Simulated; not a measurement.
# H₇NOSn: a barrier at many levels of theory

Aim: the barrier and energy of one elementary step (Sn1–N7 formed, O2–H6 formed, Sn1–O2 broken, H6–N7 broken) from LDA up to coupled cluster, on fixed structures, to see where each rung fails.

The runs use an electronic-structure code, Gaussian basis; single points in def2-TZVPP on PBE0-D4/def2-TZVP structures.

Levels: SPW92, PBE-D4, BLYP-D4, r2SCAN-D4, B97M-V, PBE0-D4, B3LYP-D4, r2SCAN0-D4, BHLYP-D4, CAM-B3LYP-D4, wB97X-V, wB97M-V, B2PLYP, PBE-QIDH, RPA on PBE, Hartree-Fock, MP2, CCSD, CCSD(T). The reference is CCSD(T) at the basis limit, from triple and quadruple zeta. Zero-point energies come from PBE0-D4 vibrations.

Cores are frozen in the correlated methods. Filled d shells of the heavier atoms are correlated. Core potentials replace the inner electrons past krypton, and spin-orbit coupling is left out. B3LYP uses VWN-RPA correlation. B2PLYP carries no dispersion term here.

80 further runs of the same task are left out: 80 set aside as unsound or not needed.

### 1 The three structures

Charge 0, multiplicity 1. The folders r, ts and p hold the start, the saddle and the end; their coordinates stand in the first inputs.

```
  pair  r (Å)  ts (Å)  p (Å)
Sn1–N7  2.737   2.190  2.056
 O2–H6  2.171   1.289  0.978
Sn1–O2  1.993   2.310  3.378
 H6–N7  1.015   1.207  1.905
```

### 2 SPW92/def2-TZVPP

r/in.yaml reads:

```yaml
crystal:
  periodic: [false, false, false]
  atoms:
    - {symbol: Sn, position_ang: [1.149602, 0.322134, 0.236760]}
    - {symbol: O, position_ang: [-0.092125, -0.747607, 1.371212]}
    - {symbol: H, position_ang: [0.652327, 1.944183, 0.066937]}
    - {symbol: H, position_ang: [1.593906, -0.488754, -1.195830]}
    - {symbol: H, position_ang: [2.539318, 0.319438, 1.277733]}
    - {symbol: H, position_ang: [-1.625000, -0.550906, -0.154127]}
    - {symbol: N, position_ang: [-1.295785, -0.009867, -0.947119]}
    - {symbol: H, position_ang: [0.340425, -1.004335, 2.188208]}
    - {symbol: H, position_ang: [-1.897742, 0.795216, -1.063215]}
    - {symbol: H, position_ang: [-1.364926, -0.579402, -1.780658]}
basis:
  gaussian: {orbitals: def2-TZVPP}
hamiltonian: {xc: lda}
```

ts/in.yaml reads:

```yaml
crystal:
  periodic: [false, false, false]
  atoms:
    - {symbol: Sn, position_ang: [0.984806, 0.415860, -0.136368]}
    - {symbol: O, position_ang: [-0.060288, -1.349853, 0.924379]}
    - {symbol: H, position_ang: [1.102992, 1.838182, -1.144785]}
    - {symbol: H, position_ang: [1.963365, -0.751377, -0.891285]}
    - {symbol: H, position_ang: [1.366516, 1.005730, 1.422074]}
    - {symbol: H, position_ang: [-0.980168, -0.724790, 0.271923]}
    - {symbol: N, position_ang: [-1.149171, 0.145009, -0.547412]}
    - {symbol: H, position_ang: [-0.098859, -1.351091, 1.882383]}
    - {symbol: H, position_ang: [-1.741864, 0.925281, -0.296099]}
    - {symbol: H, position_ang: [-1.387329, -0.152851, -1.484910]}
basis:
  gaussian: {orbitals: def2-TZVPP}
hamiltonian: {xc: lda}
```

p/in.yaml reads:

```yaml
crystal:
  periodic: [false, false, false]
  atoms:
    - {symbol: Sn, position_ang: [1.006561, 0.792775, -0.456269]}
    - {symbol: O, position_ang: [-0.267657, -1.841832, 1.231335]}
    - {symbol: H, position_ang: [1.286916, 2.143352, -1.477966]}
    - {symbol: H, position_ang: [1.882672, -0.554452, -1.000365]}
    - {symbol: H, position_ang: [1.313984, 1.221192, 1.159638]}
    - {symbol: H, position_ang: [-0.759719, -1.190349, 0.693064]}
    - {symbol: N, position_ang: [-0.977304, 0.257133, -0.525538]}
    - {symbol: H, position_ang: [-0.640455, -1.787388, 2.112828]}
    - {symbol: H, position_ang: [-1.591822, 1.027943, -0.292137]}
    - {symbol: H, position_ang: [-1.253175, -0.068273, -1.444690]}
basis:
  gaussian: {orbitals: def2-TZVPP}
hamiltonian: {xc: lda}
```

Each run has its own folder and the same command.

Command:

```sh
$ dft run in.yaml --threads 4 --pin off --events-out ev --progress --plain --max-ram 9574MiB
```

The runs that follow: PBE-D4/def2-TZVPP; BLYP-D4/def2-TZVPP; r2SCAN-D4/def2-TZVPP; B97M-V/def2-TZVPP; PBE0-D4/def2-TZVPP; B3LYP-D4/def2-TZVPP; r2SCAN0-D4/def2-TZVPP; BHLYP-D4/def2-TZVPP; CAM-B3LYP-D4/def2-TZVPP; wB97X-V/def2-TZVPP; wB97M-V/def2-TZVPP; B2PLYP/def2-TZVPP; PBE-QIDH/def2-TZVPP; RPA on PBE/def2-TZVPP; CCSD(T)/def2-TZVPP; MP2/def2-QZVPP; SPW92/def2-SVP; PBE-D4/def2-SVP; PBE0-D4/def2-SVP; wB97M-V/def2-SVP; CCSD(T)/def2-SVP; Vibrations of the start structure; Vibrations of the end structure.

Before running it: what results should come out? Wanted: barrier, CCSD(T)/CBS; reverse barrier, CCSD(T)/CBS; step energy, CCSD(T)/CBS; barrier with zero-point energy; step energy with zero-point energy; imaginary mode at the saddle; largest T1 diagnostic.

The runs gave:

| quantity | value |
| --- | --- |
| barrier, CCSD(T)/CBS | 94.2 kJ/mol |
| reverse barrier, CCSD(T)/CBS | 69.4 kJ/mol |
| step energy, CCSD(T)/CBS | +24.8 kJ/mol |
| barrier with zero-point energy | 84.8 kJ/mol |
| step energy with zero-point energy | +22.3 kJ/mol |
| imaginary mode at the saddle | 913i cm⁻¹ |
| largest T1 diagnostic | 0.013 |

The functionals run from wB97M-V, off by -0.2 kJ/mol, to SPW92, off by -44.0 kJ/mol, against CCSD(T)/CBS. Mean unsigned error by rung: LDA 44.0, GGA 15.8, meta-GGA 8.9, hybrid 7.2, range-separated hybrid 1.0, double hybrid 1.9 kJ/mol. PBE-D4 gives a barrier 21.1 kJ/mol too low, outside chemical accuracy (1 kcal/mol, 4.2 kJ/mol). The barrier rises with the share of exact exchange, from BLYP-D4 through B3LYP-D4 to BHLYP-D4 (-10.5, -3.5, +9.1 kJ/mol). Hartree-Fock, with no correlation, is off by +40.3 kJ/mol. Zero-point motion lowers the barrier by 9.5 kJ/mol.

Time and hardware: 151 of the runs behind this (inputs of 3 to 10 atoms) needed 0.1 to 70 s of wall time each (median 1.4 s), on 4 threads of Arm Neoverse V2. Among them: PBE-D4/def2-SVP (3 runs, 10 atoms), 0.45 to 0.5 s each; B3LYP-D4/def2-TZVPP (7 runs, 3 to 10 atoms), 0.15 to 1.5 s each; r2SCAN-D4/def2-TZVPP (7 runs, 3 to 10 atoms), 0.35 to 2.3 s each; wB97M-V/def2-SVP (3 runs, 10 atoms), 2.4 to 2.5 s each; PBE0-D4/def2-TZVP relaxation (4 runs, 3 to 7 atoms), 0.55 to 18 s each; PBE0-D4/def2-TZVP (2 runs, 10 atoms), 23 to 30 s each. Each time covers all that its run computed. The hosts were shared, and the program was a development build.
